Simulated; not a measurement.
**AlClFHMg: an energy map over bond length Mg2–Al3 and bond length Al3–Cl4**

Aim: map the energy of AlClFHMg, SMILES [F][Mg][AlH][Cl] over two coordinates, and find its wells, ridges and stiffness.

Method: RKS SPW92 (LDA)/def2-TZVP; program: unnamed code.

### 1 The system as given

SMILES `[F][Mg][AlH][Cl]`, 5 atoms, charge 0, spin multiplicity 1.

Atoms are counted from 1 here; the program's logs count them from 0.

Bond lengths: F1–Mg2 1.780 Å, Al3–Cl4 2.142 Å, Al3–H5 1.605 Å. Angles: Cl4–Al3–H5 114.0°.

Geometry (Å):

```mol
AlClFHMg
  3D, bonds by distance, orders not assigned

  5  3  0  0  0  0  0  0  0  0999 V2000
   -0.4308   -2.5922    2.2044 F   0  0
   -0.1223   -1.2438    1.0846 Mg  0  0
    0.3255    0.7957   -0.6149 Al  0  0
   -1.4135    1.3931   -1.7143 Cl  0  0
    1.6411    1.6472   -0.9598 H   0  0
  1  2  8  0
  3  4  8  0
  3  5  8  0
M  END
```

This geometry comes from a loose relaxation at PBE in a small basis, which is not shown.

### 2 Relaxing the molecule

input.yaml

```yaml
crystal:
  periodic: [false, false, false]
  atoms:
    - { symbol: F, position_ang: [-0.430778, -2.59216, 2.204389] }
    - { symbol: Mg, position_ang: [-0.122315, -1.243772, 1.084599] }
    - { symbol: Al, position_ang: [0.325489, 0.79571, -0.614871] }
    - { symbol: Cl, position_ang: [-1.413453, 1.393058, -1.714303] }
    - { symbol: H, position_ang: [1.641056, 1.647164, -0.959824] }
basis:
  gaussian: { orbitals: def2-TZVP }
hamiltonian:
  xc: lda
output:
  forces: true
relax:
  f_tol: 0.003
  max_steps: 120
```

The run is started by

```
> dft run input.yaml --threads 1 --pin off --max-ram 2560MiB --backend cpu --events-out ev --progress --plain --runs-dir out
```

Log, shortened:

```text
Warning: RAYON_NUM_THREADS=1 ignored (pool sized by the plan → 1); use --threads N
[...]
Functional definition: SPW92
[...]
1003 factors; their error is unknown
[...]
mean field -27190.13209126 eV, -999.2189242204 hartree, gradient 4.3e-5 eV, S^2 0.000000; 0 other end points of the search recorded, 0 dependent functions left out
[...]
reference -27190.13213982 eV, -999.2189260050 hartree; 26, 26 occupied and 117, 117 virtual orbitals, 1003 factors
relax step   1: F+E_penalty+E_count = -27190.13209126 eV  Δ(F+E_penalty+E_count) = +0.000e0 eV  max|allowed force component| = 3.892e-1 eV/Å  Δτ_max = 0.0000 Å  (27 SCF iters, accepted)
[...]
relax step   5: F+E_penalty+E_count = -27190.14822347 eV  Δ(F+E_penalty+E_count) = -4.109e-5 eV  max|allowed force component| = 6.132e-3 eV/Å  Δτ_max = 0.0016 Å  (19 SCF iters, accepted)
[...]
relax step   6: F+E_penalty+E_count = -27190.14825084 eV  Δ(F+E_penalty+E_count) = -2.737e-5 eV  max|allowed force component| = 9.640e-4 eV/Å  Δτ_max = 0.0082 Å  (28 SCF iters, accepted)
1003 factors; their error is unknown
[...]
mean field -27190.14825084 eV, -999.2195180739 hartree, gradient 1.6e-5 eV, S^2 0.000000; 1 other end points of the search recorded, 0 dependent functions left out
[...]
reference -27190.14829942 eV, -999.2195198591 hartree; 26, 26 occupied and 117, 117 virtual orbitals, 1003 factors
Total energy: -27190.14829942 eV, -999.2195198591 hartree
Atom 0 at    -0.417528    -2.567698     2.186312 Å, force     0.000298    -0.000964     0.000940 eV/Å
Atom 1 at    -0.128097    -1.240152     1.079635 Å, force    -0.000748     0.000716    -0.000770 eV/Å
Atom 2 at     0.311317     0.784186    -0.608399 Å, force     0.000231     0.000054    -0.000260 eV/Å
Atom 3 at    -1.387315     1.390299    -1.703592 Å, force     0.000344     0.000007     0.000178 eV/Å
Atom 4 at     1.621622     1.633364    -0.953965 Å, force    -0.000124     0.000187    -0.000088 eV/Å
Dipole moment:     0.258520     0.194276    -0.092281 e Å
```

Wall time 29 s (1 thread of Arm Neoverse N1, shared host); peak memory 0.16 GiB.

The steps of the relaxation:

```csv
step,energy from step 1 (eV),largest force component (eV/Å)
1,0.0000,0.3892
2,-0.0113,0.3193
3,-0.0154,0.1277
4,-0.0161,0.0194
5,-0.0161,0.0061
6,-0.0162,0.0010
```

Distances of close pairs at the start and the end, largest changes first:

```csv
bond,before (Å),after (Å),change (Å)
Al3–Cl4,2.142,2.110,-0.032
F1–Mg2,1.780,1.752,-0.027
Al3–H5,1.605,1.599,-0.005
```

### 3 Plan of the scan

First coordinate, bond length Mg2–Al3: 15 values from 2.352 to 3.340 Å. Second coordinate, bond length Al3–Cl4: 15 values from 1.857 to 2.638 Å.

Nothing else is relaxed (all other coordinates rigid). Energies count from the relaxed molecule at the same level.

Below, 3 of the grid's runs; all are launched alike.

### 4 Point bond length Mg2–Al3 = 2.987 Å, bond length Al3–Cl4 = 2.470 Å

input.yaml

```yaml
crystal:
  periodic: [false, false, false]
  atoms:
    - { symbol: F, position_ang: [-0.417528, -2.567698, 2.186312] }
    - { symbol: Mg, position_ang: [-0.128097, -1.240152, 1.079635] }
    - { symbol: Al, position_ang: [0.363088, 1.02269, -0.807281] }
    - { symbol: Cl, position_ang: [-1.625342, 1.73221, -2.089321] }
    - { symbol: H, position_ang: [1.673393, 1.871868, -1.152847] }
basis:
  gaussian: { orbitals: def2-TZVP }
hamiltonian:
  xc: lda
output:
  forces: true
```

The run is started by

```
> dft run input.yaml --threads 1 --pin off --max-ram 2560MiB --backend cpu --events-out ev --progress --plain --runs-dir out
```

Log, shortened:

```text
Warning: RAYON_NUM_THREADS=1 ignored (pool sized by the plan → 1); use --threads N
[...]
[... 1 set-up line as earlier in the session ...]
[...]
1003 factors; their error is unknown
[...]
mean field -27189.37220694 eV, -999.1909989868 hartree, gradient 4.1e-5 eV, S^2 0.000000; 0 other end points of the search recorded, 0 dependent functions left out
[...]
reference -27189.37225668 eV, -999.1910008145 hartree; 26, 26 occupied and 117, 117 virtual orbitals, 1003 factors
Total energy: -27189.37225668 eV, -999.1910008145 hartree
Atom 0 at    -0.417528    -2.567698     2.186312 Å, force     0.030818     0.078804    -0.061322 eV/Å
Atom 1 at    -0.128097    -1.240152     1.079635 Å, force     0.078558     0.686930    -0.595441 eV/Å
Atom 2 at     0.363088     1.022690    -0.807281 Å, force    -2.084655    -0.078535    -0.601019 eV/Å
Atom 3 at    -1.625342     1.732210    -2.089321 Å, force     2.041321    -0.728531     1.316312 eV/Å
Atom 4 at     1.673393     1.871868    -1.152847 Å, force    -0.066042     0.041332    -0.058529 eV/Å
Dipole moment:     0.548197     0.004837     0.172276 e Å
```

It took 3.6 s on 1 thread of Arm Neoverse N1, shared host; peak memory 0.15 GiB.

Energy on the map's scale: 75 kJ/mol.

### 5 The run at bond length Mg2–Al3 = 2.705 Å, bond length Al3–Cl4 = 2.136 Å

input.yaml

```yaml
crystal:
  periodic: [false, false, false]
  atoms:
    - { symbol: F, position_ang: [-0.417528, -2.567698, 2.186312] }
    - { symbol: Mg, position_ang: [-0.128097, -1.240152, 1.079635] }
    - { symbol: Al, position_ang: [0.316716, 0.809057, -0.629139] }
    - { symbol: Cl, position_ang: [-1.402834, 1.422634, -1.737818] }
    - { symbol: H, position_ang: [1.62702, 1.658235, -0.974705] }
basis:
  gaussian: { orbitals: def2-TZVP }
hamiltonian:
  xc: lda
output:
  forces: true
```

The run is started by

```
> dft run input.yaml --threads 1 --pin off --max-ram 2560MiB --backend cpu --events-out ev --progress --plain --runs-dir out
```

Log, shortened:

```text
Warning: RAYON_NUM_THREADS=1 ignored (pool sized by the plan → 1); use --threads N
[...]
[... 1 set-up line as earlier in the session ...]
[...]
1003 factors; their error is unknown
[...]
mean field -27190.14080210 eV, -999.2192443379 hartree, gradient 4.3e-5 eV, S^2 0.000000; 0 other end points of the search recorded, 0 dependent functions left out
[...]
reference -27190.14085080 eV, -999.2192461276 hartree; 26, 26 occupied and 117, 117 virtual orbitals, 1003 factors
Total energy: -27190.14085080 eV, -999.2192461276 hartree
Atom 0 at    -0.417528    -2.567698     2.186312 Å, force     0.003081     0.005913    -0.004379 eV/Å
Atom 1 at    -0.128097    -1.240152     1.079635 Å, force     0.017068     0.111958    -0.095573 eV/Å
Atom 2 at     0.316716     0.809057    -0.629139 Å, force    -0.306521    -0.014046    -0.086360 eV/Å
Atom 3 at    -1.402834     1.422634    -1.737818 Å, force     0.295116    -0.105106     0.190168 eV/Å
Atom 4 at     1.627020     1.658235    -0.974705 Å, force    -0.008744     0.001281    -0.003856 eV/Å
Dipole moment:     0.279401     0.181290    -0.073815 e Å
```

It took 3.7 s on 1 thread of Arm Neoverse N1, shared host; peak memory 0.15 GiB.

Energy on the map's scale: 0.7 kJ/mol.

### 6 Grid point bond length Mg2–Al3 = 2.563 Å, bond length Al3–Cl4 = 2.638 Å

input.yaml

```yaml
crystal:
  periodic: [false, false, false]
  atoms:
    - { symbol: F, position_ang: [-0.417528, -2.567698, 2.186312] }
    - { symbol: Mg, position_ang: [-0.128097, -1.240152, 1.079635] }
    - { symbol: Al, position_ang: [0.293365, 0.701483, -0.539436] }
    - { symbol: Cl, position_ang: [-1.830311, 1.459262, -1.908675] }
    - { symbol: H, position_ang: [1.60367, 1.550661, -0.885002] }
basis:
  gaussian: { orbitals: def2-TZVP }
hamiltonian:
  xc: lda
output:
  forces: true
```

The run is started by

```
> dft run input.yaml --threads 1 --pin off --max-ram 2560MiB --backend cpu --events-out ev --progress --plain --runs-dir out
```

Log, shortened:

```text
Warning: RAYON_NUM_THREADS=1 ignored (pool sized by the plan → 1); use --threads N
[...]
[... 1 set-up line as earlier in the session ...]
[...]
1003 factors; their error is unknown
[...]
mean field -27189.08624923 eV, -999.1804902348 hartree, gradient 4.7e-5 eV, S^2 0.000000; 0 other end points of the search recorded, 0 dependent functions left out
[...]
reference -27189.08629775 eV, -999.1804920177 hartree; 26, 26 occupied and 117, 117 virtual orbitals, 1003 factors
Total energy: -27189.08629775 eV, -999.1804920177 hartree
Atom 0 at    -0.417528    -2.567698     2.186312 Å, force     0.048833     0.080296    -0.056870 eV/Å
Atom 1 at    -0.128097    -1.240152     1.079635 Å, force    -0.300119    -0.531041     0.383384 eV/Å
Atom 2 at     0.293365     0.701483    -0.539436 Å, force    -1.812648     1.175380    -1.646702 eV/Å
Atom 3 at    -1.830311     1.459262    -1.908675 Å, force     2.178186    -0.803559     1.428221 eV/Å
Atom 4 at     1.603670     1.550661    -0.885002 Å, force    -0.114251     0.078923    -0.108032 eV/Å
Dipole moment:     0.682528    -0.029391     0.246502 e Å
```

Run time: 3.5 s. Hardware: 1 thread of Arm Neoverse N1, shared host; peak memory 0.15 GiB.

That is 102 kJ/mol from the zero.

### 7 Energy over the grid

225 points were computed. Energies in kJ/mol, from the relaxed molecule at the same level:

```tsv
bond length Al3–Cl4 (Å) ↓, bond length Mg2–Al3 (Å) →	2.352	2.422	2.493	2.563	2.634	2.705	2.775	2.846	2.916	2.987	3.058	3.128	3.199	3.270	3.340
2.638	132	118	108	102	100	100	102	106	111	118	125	133	141	150	159
2.582	117	103	93	88	85	85	88	92	97	103	111	118	127	136	145
2.526	102	89	79	73	71	71	73	77	82	89	96	104	113	121	130
2.470	89	75	65	59	57	57	59	63	68	75	82	90	99	107	116
2.414	75	61	52	46	44	44	46	50	55	62	69	77	85	94	103
2.359	63	49	40	34	31	32	34	38	43	49	57	65	73	82	91
2.303	52	38	29	23	20	20	23	27	32	38	46	53	62	71	80
2.247	43	29	20	14	11	11	13	17	22	29	36	44	52	61	70
2.191	37	23	13	7	4	4	7	10	16	22	29	37	45	54	63
2.136	33	19	9	4	1	1	3	7	12	18	25	33	41	50	59
2.080	34	19	10	4	1	1	3	7	12	18	25	33	41	50	59
2.024	39	25	15	9	6	6	8	12	17	23	30	38	46	55	63
1.968	52	37	27	21	18	18	20	23	28	34	41	49	57	66	74
1.913	72	57	47	41	38	37	39	43	47	53	60	68	76	84	93
1.857	102	88	77	71	68	67	69	72	77	83	90	97	105	114	122
```

The dipole moment (D) at each point:

```tsv
bond length Al3–Cl4 (Å) ↓, bond length Mg2–Al3 (Å) →	2.352	2.422	2.493	2.563	2.634	2.705	2.775	2.846	2.916	2.987	3.058	3.128	3.199	3.270	3.340
2.638	3.42	3.44	3.47	3.49	3.51	3.53	3.54	3.55	3.57	3.58	3.59	3.60	3.61	3.62	3.62
2.582	3.17	3.19	3.21	3.23	3.25	3.26	3.27	3.28	3.29	3.30	3.31	3.32	3.32	3.33	3.33
2.526	2.93	2.95	2.96	2.98	2.99	3.00	3.01	3.02	3.02	3.03	3.03	3.04	3.04	3.04	3.04
2.470	2.69	2.71	2.72	2.73	2.74	2.74	2.75	2.75	2.76	2.76	2.76	2.76	2.76	2.76	2.76
2.414	2.47	2.48	2.48	2.49	2.49	2.50	2.50	2.50	2.50	2.50	2.50	2.50	2.50	2.50	2.50
2.359	2.26	2.26	2.27	2.27	2.27	2.27	2.27	2.27	2.27	2.27	2.26	2.26	2.26	2.25	2.25
2.303	2.06	2.06	2.06	2.06	2.06	2.06	2.06	2.05	2.05	2.05	2.04	2.04	2.03	2.03	2.02
2.247	1.90	1.89	1.89	1.89	1.88	1.88	1.87	1.87	1.86	1.86	1.85	1.85	1.85	1.84	1.84
2.191	1.77	1.76	1.75	1.75	1.74	1.73	1.73	1.72	1.72	1.71	1.71	1.71	1.71	1.70	1.70
2.136	1.68	1.67	1.66	1.65	1.64	1.64	1.63	1.63	1.63	1.63	1.62	1.63	1.63	1.63	1.63
2.080	1.65	1.63	1.62	1.61	1.60	1.60	1.60	1.59	1.60	1.60	1.60	1.61	1.62	1.62	1.63
2.024	1.66	1.65	1.63	1.63	1.62	1.62	1.62	1.62	1.63	1.64	1.65	1.66	1.67	1.69	1.70
1.968	1.73	1.71	1.70	1.69	1.69	1.69	1.70	1.71	1.72	1.73	1.75	1.77	1.79	1.81	1.83
1.913	1.83	1.82	1.81	1.81	1.81	1.81	1.82	1.84	1.85	1.87	1.89	1.92	1.95	1.97	2.01
1.857	1.97	1.96	1.95	1.95	1.96	1.97	1.98	2.00	2.02	2.05	2.08	2.11	2.14	2.17	2.21
```

### 8 What came out

| quantity | value |
| --- | --- |
| lowest point | bond length Mg2–Al3 = 2.705 Å, bond length Al3–Cl4 = 2.136 Å, 0.7 kJ/mol |
| highest computed point | bond length Mg2–Al3 = 3.340 Å, bond length Al3–Cl4 = 2.638 Å, 158 kJ/mol above the lowest |
| dipole moment (D) | 1.59 at bond length Mg2–Al3 = 2.846 Å, bond length Al3–Cl4 = 2.080 Å to 3.62 at bond length Mg2–Al3 = 3.340 Å, bond length Al3–Cl4 = 2.638 Å; 1.64 at the lowest point |
| time for the whole task | 14 min on 1 thread, shared host |

**Reading.** The lowest computed point is at bond length Mg2–Al3 = 2.705 Å, bond length Al3–Cl4 = 2.136 Å, 0.7 kJ/mol from the relaxed molecule at the same level. The grid shows no well of another kind. The highest computed point, bond length Mg2–Al3 = 3.340 Å, bond length Al3–Cl4 = 2.638 Å, lies 158 kJ/mol above the lowest. Round the minimum the two coordinates are nearly uncoupled.
